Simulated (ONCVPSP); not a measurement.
# Pseudopotential generation for Ce: ONCV, LDA (Perdew-Wang 92)

Do these settings give a usable potential? It is generated, then checked for transferability, scattering, ghosts and hardness.

Method: ONCVPSP 4.0.1.1 (patched build), LDA (Perdew-Wang 92), scalar-relativistic.

15 further runs of the same task are left out: 4 that didn't finish, 11 set aside as unsound or not needed.

## (1) The atom and the settings

Typed settings, in words:

```
element                 : cerium (Ce, Z = 58)
type                    : optimised norm-conserving Vanderbilt (ONCV)
frozen core             : [Kr] 4d10
valence charge          : 12
reference configuration : 4f1 5s2 5p6 5d1 6s2
partial waves           : 5s+6s: rc 2.75 bohr, ncon 3, nbas 8, qcut 3.6 1/bohr, 2 projectors; 5p: rc 2.85 bohr, ncon 5, nbas 9, qcut 4.3 1/bohr, 2 projectors, debl 2.2 Ha; 5d: rc 2.65 bohr, ncon 4, nbas 9, qcut 4.1 1/bohr, 3 projectors, debl 0.9 Ha; 4f: rc 1.25 bohr, ncon 3, nbas 8, qcut 14 1/bohr, 3 projectors, debl 2.3 Ha
local potential         : polynomial inside 0.85 bohr (lpopt 5, dvloc0 1 Ha)
core correction         : Teter function, fcfact 5.5, rcfact 1.6
```

An earlier all-electron run gives the scale for the radii.

All-electron outer shells of the reference configuration (LDA (PZ), scalar-relativistic, ld1.x):

```
shell  level (eV)  outermost node (bohr)  outermost maximum (bohr)
   4d     -110.44                   0.31                      0.66
   5s      -40.72                   0.75                      1.37
   5p      -23.30                   0.81                      1.53
   4f       -5.61                      –                      0.71
   6s       -3.89                   1.81                      3.68
   5d       -3.18                   0.92                      2.18
   6p       -1.41                   2.15                      4.90
```

## (2) The generation run

The input, Ce.dat:

```
# ATOM AND REFERENCE CONFIGURATION
# atsym  z   nc   nv     iexc    psfile
  Ce 58.00    9    5  -001012      upf
#
#   n    l    f
    1    0    2.00
    2    0    2.00
    2    1    6.00
    3    0    2.00
    3    1    6.00
    3    2   10.00
    4    0    2.00
    4    1    6.00
    4    2   10.00
    4    3    1.00
    5    0    2.00
    5    1    6.00
    5    2    1.00
    6    0    2.00
#
# PSEUDOPOTENTIAL AND OPTIMIZATION
# lmax
    3
#
#   l,   rc,      ep,       ncon, nbas, qcut
    0    2.75    0.00    3    8    3.60
    1    2.85    0.00    5    9    4.30
    2    2.65    0.00    4    9    4.10
    3    1.25    0.00    3    8   14.00
#
# LOCAL POTENTIAL
# lloc, lpopt,  rc(5),   dvloc0
    4    5    0.85    1.00
#
# VANDERBILT-KLEINMAN-BYLANDER PROJECTORs
# l, nproj, debl
    0    2    3.80
    1    2    2.20
    2    3    0.90
    3    3    2.30
#
# MODEL CORE CHARGE
# icmod, fcfact, rcfact
    3    5.50    1.60
#
# LOG DERIVATIVE ANALYSIS
# epsh1, epsh2, depsh
   -3.00    5.00    0.02
#
# OUTPUT GRID
# rlmax, drl
    6.00    0.01
#
# TEST CONFIGURATIONS
# ncnf
    4
# nvcnf
#   n    l    f
    5
    4    3    1.00
    5    0    2.00
    5    1    6.00
    5    2    1.00
    6    0    1.00
#
    5
    4    3    1.00
    5    0    2.00
    5    1    6.00
    5    2    1.00
    6    0    0.00
#
    5
    4    3    1.00
    5    0    2.00
    5    1    6.00
    5    2    0.00
    6    0    0.00
#
    6
    4    3    1.00
    5    0    2.00
    5    1    6.00
    5    2    1.00
    6    0    1.00
    6    1    1.00
#
```

On the command line:

```
$ oncvpsp.x < Ce.dat > Ce.out
```

The output, Ce.out (without the consistency checks and plot data):

```text
ONCVPSP  (Optimized Norm-Conservinng Vanderbilt PSeudopotential)
scalar-relativistic version 4.0.1.1, modified

#   n    l    f        energy (Ha)
    1    0    2.00    -1.4784209E+03
    2    0    2.00    -2.3675652E+02
    2    1    6.00    -2.1214436E+02
    3    0    2.00    -5.0964368E+01
    3    1    6.00    -4.3136207E+01
    3    2   10.00    -3.1987033E+01
    4    0    2.00    -1.0297971E+01
    4    1    6.00    -7.7403921E+00
    4    2   10.00    -4.0585227E+00
    4    3    1.00    -2.0629461E-01
    5    0    2.00    -1.4967710E+00
    5    1    6.00    -8.5635994E-01
    5    2    1.00    -1.1686075E-01
    6    0    2.00    -1.4262584E-01

Reference configufation results
  iterations    27
  all-electron total energy (Ha)   -8.85388671D+03

Begin loop to  construct optimized pseudo wave functions
and semi-local pseudopoentials for all angular momenta

Calculating optimized projector #   1

 for l=   0

    Fraction of norm inside rc  0.980835
    Optimizing pswf for qcut=   3.60 a_B^-1,  ecut=   6.48 Ha
    Residual kinetic energy error=  6.80D-06 Ha

    Energy error per electron        Cutoff
         Ha          eV             Ha
         0.01000     0.27211        2.20
         0.00100     0.02721        2.99
         0.00010     0.00272        3.96
         0.00001     0.00027        5.97

Calculating optimized projector #   2

 for l=   0

    Fraction of norm inside rc  0.119728
    Optimizing pswf for qcut=   3.60 a_B^-1,  ecut=   6.48 Ha
    Residual kinetic energy error=  3.90D-05 Ha

    Energy error per electron        Cutoff
         Ha          eV             Ha
         0.01000     0.27211        1.79
         0.00100     0.02721        2.75
         0.00010     0.00272        5.55
         0.00001     0.00027       16.38

   Wellstate for l =  1  n =  8
     eigenvalue =   1.3436
     asymptotic potential =   1.8436
     half-point radius =  6.2855

Calculating optimized projector #   1

 for l=   1

    Fraction of norm inside rc  0.945991
    Optimizing pswf for qcut=   4.31 a_B^-1,  ecut=   9.28 Ha
    Residual kinetic energy error=  7.07D-06 Ha

    Energy error per electron        Cutoff
         Ha          eV             Ha
         0.01000     0.27211        4.00
         0.00100     0.02721        5.19
         0.00010     0.00272        6.37
         0.00001     0.00027        7.90

Calculating optimized projector #   2

 for l=   1

    Fraction of norm inside rc  0.163400
    Optimizing pswf for qcut=   4.31 a_B^-1,  ecut=   9.28 Ha
    Residual kinetic energy error=  1.05D-04 Ha

    Energy error per electron        Cutoff
         Ha          eV             Ha
         0.01000     0.27211        4.15
         0.00100     0.02721        5.42
         0.00010     0.00272        9.35
         0.00001     0.00027       34.55

   Wellstate for l =  2  n =  6
     eigenvalue =   0.7831
     asymptotic potential =   1.2831
     half-point radius =  4.1679

   Wellstate for l =  2  n =  7
     eigenvalue =   1.6831
     asymptotic potential =   2.1831
     half-point radius =  4.6972

Calculating optimized projector #   1

 for l=   2

    Fraction of norm inside rc  0.490079
    Optimizing pswf for qcut=   4.09 a_B^-1,  ecut=   8.37 Ha
    Residual kinetic energy error=  1.93D-05 Ha

    Energy error per electron        Cutoff
         Ha          eV             Ha
         0.01000     0.27211        4.42
         0.00100     0.02721        6.14
         0.00010     0.00272        7.42
         0.00001     0.00027       10.00

Calculating optimized projector #   2

 for l=   2

    Fraction of norm inside rc  0.266843
    Optimizing pswf for qcut=   4.09 a_B^-1,  ecut=   8.37 Ha
    Residual kinetic energy error=  1.98D-04 Ha

    Energy error per electron        Cutoff
         Ha          eV             Ha
         0.01000     0.27211        5.35
         0.00100     0.02721        7.22
         0.00010     0.00272        9.35
         0.00001     0.00027       14.22

Calculating optimized projector #   3

 for l=   2

    Fraction of norm inside rc  0.183950
    Optimizing pswf for qcut=   4.09 a_B^-1,  ecut=   8.37 Ha
    Residual kinetic energy error=  5.04D-04 Ha

    Energy error per electron        Cutoff
         Ha          eV             Ha
         0.01000     0.27211        5.88
         0.00100     0.02721        7.85
         0.00010     0.00272        9.70
         0.00001     0.00027       14.25

   Wellstate for l =  3  n =  6
     eigenvalue =   2.0937
     asymptotic potential =   2.5937
     half-point radius =  3.6569

   Wellstate for l =  3  n =  6
     eigenvalue =   4.3937
     asymptotic potential =   4.8937
     half-point radius =  2.4483

Calculating optimized projector #   1

 for l=   3

    Fraction of norm inside rc  0.693401
    Optimizing pswf for qcut=  14.01 a_B^-1,  ecut=  98.20 Ha
    Residual kinetic energy error=  1.71D-06 Ha

    Energy error per electron        Cutoff
         Ha          eV             Ha
         0.01000     0.27211       67.02
         0.00100     0.02721       77.63
         0.00010     0.00272       85.81
         0.00001     0.00027       92.61

Calculating optimized projector #   2

 for l=   3

    Fraction of norm inside rc  0.065110
    Optimizing pswf for qcut=  14.01 a_B^-1,  ecut=  98.20 Ha
    Residual kinetic energy error=  2.21D-06 Ha

    Energy error per electron        Cutoff
[... 72 lines left out ...]
   -1.295590D-02
   -4.242080D-03   -3.183833D-03   -3.567015D-03   -1.295242D-02
   -2.125539D-02

rms 2nd derivative error    1.406691E-02

rmatch, rhocmatch    1.1656    3.9043

Teter function model core charge with specified parameters

d2excps - pseudofunction derivatives with core correction

   -3.281370D-02   -2.047365D-02   -1.243549D-02   -4.304335D-03
   -2.356697D-03
   -2.047403D-02   -1.856482D-02   -1.543553D-02   -7.056666D-03
   -1.930742D-03
   -1.243556D-02   -1.543544D-02   -1.696089D-02   -1.077249D-02
   -3.022394D-03
   -4.304187D-03   -7.056496D-03   -1.077220D-02   -1.554720D-02
   -1.282770D-02
   -2.356569D-03   -1.930670D-03   -3.022064D-03   -1.282421D-02
   -2.112691D-02

rms 2nd derivative error    4.185618E-03

Pseudoatom total energy  -40.052932

Diagnostic tests using Vanderbilt-Kleinman-Bylander pseudopotentials
  1 or more projectors used as specified by nproj input data

   l    rcore       rmatch      e in        delta e   norm test  slope test

   0   2.7584376   2.8421897  -1.4967710   0.0000075   1.0001542   1.0001479
   0   2.7584376   2.8421897  -0.1426258   0.0000083   1.0000608   0.9999368

   1   2.8592428   2.9460556  -0.8563599   0.0000002   1.0000850   1.0000845
   1   2.8592428   2.9460556   1.3436400   0.0000081   1.0000933   1.0000933

   2   2.6611863   2.7419856  -0.1168608   0.0000004   1.0000351   1.0000407
   2   2.6611863   2.7419856   0.7831392   0.0000018   1.0001470   1.0001470
   2   2.6611863   2.7419856   1.6831392   0.0000218   1.0001752   1.0001752

   3   1.2523615   1.2903859  -0.2062946  -0.0000233   1.0001854   1.0000767
   3   1.2523615   1.2903859   2.0937054   0.0000058   1.0004705   1.0004705
   3   1.2523615   1.2903859   4.3937054   0.0001307   1.0004874   1.0004874

 Testing for bound ghosts
   n   l    E NL Schr. Eq   E Basis Diag.   E Cutoff

       0                      -10.718576     34.89  WARNING - GHOST(-)
   1   0       -1.496763       -1.496753     34.89
   2   0       -0.142618       -0.134668     34.89

       1                       -3.014625     48.59  WARNING - GHOST(-)
   2   1       -0.856360       -0.856357     48.59

   3   2       -0.116860       -0.114560     78.17

   4   3       -0.206318       -0.199606    314.54

 Testing for highly-localized positive-energy ghosts
       l    <radius>/rc     E Basis Diag.   E Cutoff

       2        0.539557        4.630346     78.17  WARNING - GHOST(+)

Test configuration 0

   n   l     f        eae           eps        diff
   1   0  2.0000-1478.42092965
   2   0  2.0000 -236.75651738
   2   1  6.0000 -212.14435641
   3   0  2.0000  -50.96436768
   3   1  6.0000  -43.13620686
   3   2 10.0000  -31.98703324
   4   0  2.0000  -10.29797145
   4   1  6.0000   -7.74039210
   4   2 10.0000   -4.05852269
   4   3  1.0000   -0.20629461   -0.20631787   -2.33D-05
   5   0  2.0000   -1.49677099   -1.49676346    7.53D-06
   5   1  6.0000   -0.85635994   -0.85635976    1.88D-07
   5   2  1.0000   -0.11686075   -0.11686032    4.32D-07
   6   0  2.0000   -0.14262584   -0.14261758    8.26D-06

    Total energies and differences
      AE_ref= -8.85388671D+03  AE_tst= -8.85388671D+03  dif=  0.00D+00
      PS_ref= -4.00529317D+01  PS_tst= -4.00529317D+01  dif= -4.48D-13
      PSP excitation error=  4.48D-13

Test configuration 1

   n   l     f        eae           eps        diff
   1   0  2.0000-1478.64279825
   2   0  2.0000 -236.97752618
   2   1  6.0000 -212.36541211
   3   0  2.0000  -51.18521955
   3   1  6.0000  -43.35706113
   3   2 10.0000  -32.20786842
   4   0  2.0000  -10.51867157
   4   1  6.0000   -7.96107063
   4   2 10.0000   -4.27912661
   4   3  1.0000   -0.42611585   -0.42800111   -1.89D-03
   5   0  2.0000   -1.71645617   -1.71742649   -9.70D-04
   5   1  6.0000   -1.07510481   -1.07510370    1.11D-06
   5   2  1.0000   -0.32152603   -0.32130899    2.17D-04
   6   0  1.0000   -0.32146457   -0.32157151   -1.07D-04

    Total energies and differences
      AE_ref= -8.85388671D+03  AE_tst= -8.85365647D+03  dif=  2.30D-01
      PS_ref= -4.00529317D+01  PS_tst= -3.98226127D+01  dif=  2.30D-01
      PSP excitation error= -7.79D-05

Test configuration 2

   n   l     f        eae           eps        diff
   1   0  2.0000-1478.90121945
   2   0  2.0000 -237.23467297
   2   1  6.0000 -212.62262673
   3   0  2.0000  -51.44197493
   3   1  6.0000  -43.61382067
   3   2 10.0000  -32.46462571
   4   0  2.0000  -10.77499307
   4   1  6.0000   -8.21733889
   4   2 10.0000   -4.53524333
   4   3  1.0000   -0.68057894   -0.68575187   -5.17D-03
   5   0  2.0000   -1.97023903   -1.97313169   -2.89D-03
   5   1  6.0000   -1.32661440   -1.32687501   -2.61D-04
   5   2  1.0000   -0.55224299   -0.55181538    4.28D-04

    Total energies and differences
      AE_ref= -8.85388671D+03  AE_tst= -8.85323969D+03  dif=  6.47D-01
      PS_ref= -4.00529317D+01  PS_tst= -3.94054881D+01  dif=  6.47D-01
      PSP excitation error= -4.29D-04

Test configuration 3

   n   l     f        eae           eps        diff
   1   0  2.0000-1479.29555033
   2   0  2.0000 -237.63236446
   2   1  6.0000 -213.02016263
   3   0  2.0000  -51.83651072
   3   1  6.0000  -44.00837824
   3   2 10.0000  -32.85984469
   4   0  2.0000  -11.16667117
   4   1  6.0000   -8.60882629
   4   2 10.0000   -4.92643554
   4   3  1.0000   -1.06519900   -1.06504212    1.57D-04
   5   0  2.0000   -2.34853490   -2.35059958   -2.06D-03
   5   1  6.0000   -1.69402310   -1.69495535   -9.32D-04

    Total energies and differences
      AE_ref= -8.85388671D+03  AE_tst= -8.85252917D+03  dif=  1.36D+00
      PS_ref= -4.00529317D+01  PS_tst= -3.86949368D+01  dif=  1.36D+00
      PSP excitation error= -4.60D-04

Test configuration 4

   n   l     f        eae           eps        diff
   1   0  2.0000-1478.46337255
   2   0  2.0000 -236.79872698
   2   1  6.0000 -212.18653664
   3   0  2.0000  -51.00662945
   3   1  6.0000  -43.17846195
   3   2 10.0000  -32.02928060
   4   0  2.0000  -10.34023579
   4   1  6.0000   -7.78264567
   4   2 10.0000   -4.10074493
   4   3  1.0000   -0.24809641   -0.24990286   -1.81D-03
   5   0  2.0000   -1.53864061   -1.53940692   -7.66D-04
   5   1  6.0000   -0.89753357   -0.89743128    1.02D-04
   5   2  1.0000   -0.15052850   -0.15031145    2.17D-04
   6   0  1.0000   -0.16660465   -0.16665677   -5.21D-05
   6   1  1.0000   -0.07111810   -0.07113751   -1.94D-05

    Total energies and differences
      AE_ref= -8.85388671D+03  AE_tst= -8.85379370D+03  dif=  9.30D-02
      PS_ref= -4.00529317D+01  PS_tst= -3.99599263D+01  dif=  9.30D-02
      PSP excitation error=  3.75D-06
```

It took 10 s on 1 thread of Neoverse-N1, shared host.

All-electron and pseudo partial waves u(r) = r·R(r), from the program's wave files:

```
r (bohr)    5s AE   5s PS    5d AE   5d PS
   0.143   0.1554  0.1558   0.1748  0.0011
   0.285   0.1437  0.3048   0.0234  0.0082
   0.428  -0.4358  0.4433  -0.2065  0.0263
   0.570  -0.4753  0.5643  -0.2756  0.0584
   0.713  -0.1229  0.6652  -0.2067  0.1058
   0.855   0.3039  0.7421  -0.0712  0.1664
   0.998   0.6470  0.7944   0.0819  0.2375
   1.140   0.8584  0.8213   0.2238  0.3129
   1.283   0.9538  0.8245   0.3448  0.3881
   1.425   0.9616  0.8059   0.4401  0.4570
   1.568   0.9126  0.7685   0.5121  0.5164
   1.710   0.8317  0.7165   0.5626  0.5629
   1.853   0.7354  0.6533   0.5957  0.5959
   1.995   0.6369  0.5841   0.6143  0.6150
   2.138   0.5420  0.5121   0.6216  0.6224
   2.280   0.4558  0.4415   0.6202  0.6206
   2.423   0.3790  0.3738   0.6121  0.6122
   2.565   0.3130  0.3119   0.5992  0.5992
   2.708   0.2564  0.2564   0.5826  0.5826
   2.850   0.2092  0.2092   0.5637  0.5637
   2.992   0.1700  0.1699   0.5432  0.5432
   3.135   0.1373  0.1373   0.5215  0.5215
   3.278   0.1106  0.1106   0.4993  0.4993
   3.420   0.0890  0.0890   0.4771  0.4771
   3.563   0.0713  0.0713   0.4548  0.4548
   3.705   0.0571  0.0571   0.4330  0.4330
```

Densities times 4π (e/bohr³); a dash where the program caps the true core:

| r (bohr) | pseudo valence | true core | model core |
| --- | --- | --- | --- |
| 0.143 | 2.768 | – | 21.08 |
| 0.428 | 4.688 | – | 18.17 |
| 0.713 | 5.98 | – | 13.44 |
| 0.998 | 4.5 | 11.62 | 8.45 |
| 1.283 | 3.446 | 1.791 | 4.443 |
| 1.568 | 2.385 | 0.2686 | 1.9 |
| 1.853 | 1.463 | 0.04092 | 0.6292 |
| 2.138 | 0.8171 | 0.006393 | 0.1465 |
| 2.423 | 0.4424 | 0.001021 | 0.0187 |
| 2.708 | 0.2515 | 0.0001662 | 0.0003366 |
| 2.992 | 0.1571 | 2.772e-05 | 0.0003662 |
| 3.278 | 0.107 | 4.592e-06 | 0.0003119 |
| 3.563 | 0.07771 | 8.216e-07 | 3.281e-05 |

## (3) The configuration tests of the same run

Energies count from the reference configuration 4f1 5s2 5p6 5d1 6s2; the error is all-electron less pseudo.

| valence configuration | charge | ΔE all-electron (eV) | error AE − PS (meV) |
| --- | --- | --- | --- |
| 4f1 5s2 5p6 5d1 6s1 | +1 | 6.265 | -2.1 |
| 4f1 5s2 5p6 5d1 6s0 | +2 | 17.606 | -12 |
| 4f1 5s2 5p6 5d0 6s0 | +3 | 36.940 | -13 |
| 4f1 5s2 5p6 5d1 6s1 6p1 | 0 | 2.531 | +0.1 |

## (4) Does it scatter like the atom?

Taken from the files of the generation run. The phase is arctan(r·R′/R) of the radial function R, unwrapped, with energies in Ha. A pole is an energy at which the radial function vanishes at the test radius. The pseudo phase is shifted by a multiple of π to meet the all-electron one at the reference energy. Levels narrower than the energy grid can be missing from the poles. The last column is the largest difference on the grid between −0.5 and +0.5 Ha.

| channel | radius (bohr) | reference (Ha) | poles AE | poles PS | window around the reference with phases within 0.05 rad (Ha) | largest difference near zero (rad) |
| --- | --- | --- | --- | --- | --- | --- |
| s | 2.79 | -0.14 | -1.42, 1.88 | -1.42, 1.52, 2.94 | below 1.5 | 0.006 |
| p | 2.89 | -0.86 | -0.72, 2.27 | -0.72, 2.26 | below 3.6 | 0.003 |
| d | 2.69 | -0.12 | 0.53, 4.14 | 0.53, 4.07, 4.71 | below 4.4 | 0.000 |
| f | 1.27 | -0.21 | 1.03 | 1.03 | the whole range | 0.000 |

Phases (rad) along the scan:

| E (Ha) | s AE | s PS | f AE | f PS |
| --- | --- | --- | --- | --- |
| -2.98 | 1.367 | 1.367 | 1.050 | 1.050 |
| -2.54 | 1.333 | 1.333 | 0.963 | 0.963 |
| -2.10 | 1.264 | 1.263 | 0.828 | 0.828 |
| -1.66 | 0.659 | 0.657 | 0.592 | 0.592 |
| -1.22 | -1.740 | -1.740 | 0.154 | 0.154 |
| -0.78 | -1.918 | -1.918 | -0.491 | -0.491 |
| -0.34 | -2.233 | -2.234 | -1.000 | -1.000 |
| 0.10 | -3.418 | -3.420 | -1.283 | -1.283 |
| 0.54 | -4.314 | -4.322 | -1.448 | -1.448 |
| 0.98 | -4.544 | -4.560 | -1.559 | -1.559 |
| 1.42 | -4.645 | -4.684 | -1.646 | -1.646 |
| 1.86 | -4.710 | -4.907 | -1.722 | -1.722 |
| 2.30 | -4.766 | -7.694 | -1.798 | -1.798 |
| 2.74 | -4.831 | -7.826 | -1.882 | -1.882 |
| 3.18 | -4.939 | -7.883 | -1.986 | -1.986 |
| 3.62 | -5.272 | -7.935 | -2.128 | -2.128 |
| 4.06 | -6.971 | -8.006 | -2.340 | -2.340 |
| 4.50 | -7.565 | -8.153 | -2.676 | -2.676 |
| 4.94 | -7.701 | -8.866 | -3.150 | -3.150 |

## (5) Convergence and ghost test

From the same output: the cutoffs (Ha) at which the residual kinetic energy of the hardest occupied pseudo-wave falls to 1 and 0.1 mHa per electron are 78 Ha and 86 Ha.

The program's own ghost test: GHOST(-) flagged for s at -291.7 eV, p at -82.0 eV; GHOST(+) flagged for d at 126.0 eV.

Cutoff (Ha) at which the first wave of each channel reaches a given error (Ha per electron):

| error | s | p | d | f |
| --- | --- | --- | --- | --- |
| 1.0e-02 | 2.2 | 4.0 | 4.4 | 67.0 |
| 3.2e-03 | 2.6 | 4.7 | 5.2 | 72.7 |
| 1.0e-03 | 3.0 | 5.2 | 6.1 | 77.6 |
| 3.2e-04 | 3.5 | 5.7 | 6.8 | 81.9 |
| 1.0e-04 | 4.0 | 6.4 | 7.4 | 85.8 |
| 3.2e-05 | 4.5 | 7.1 | 8.3 | 89.1 |
| 1.0e-05 | 6.0 | 7.9 | 10.0 | 92.6 |

## (6) Summary of results

| quantity | value |
| --- | --- |
| cutoffs for 1 and 0.1 mHa per electron, occupied waves | 78 Ha and 86 Ha |
| bound ghosts | s at -291.67 eV, p at -82.03 eV |
| GHOST(+) flags | d at 126 eV |
| largest test error (AE − PS) | -13 meV, for 4f1 5s2 5p6 5d0 6s0 |
| largest phase difference near zero energy, channels read | 0.006 rad |
| rms error of d²Exc/dn², without and with the model core | 14.07 and 4.19 mHa |

A bound ghost (s, p) makes it unfit for use: electrons can fall into a state that the atom doesn't have. Close by lies the frozen 4s level (-280.2 eV). The worst unpolarised test, 4f1 5s2 5p6 5d0 6s0, is off by 13 meV on 36.9 eV; by total energies transferability rates as good. Atomic tests can pass in spite of a ghost, since they solve only for the levels asked. By its cutoff, 78 Ha for the looser tolerance, it is very hard. At the looser tolerance the 4f wave is the slowest; 5d needs 6 Ha. Near zero energy the phases of the channels with partial waves agree within 0.006 rad. The program also flags highly localised states, GHOST(+) (d). All of this concerns the isolated atom, not yet a solid.
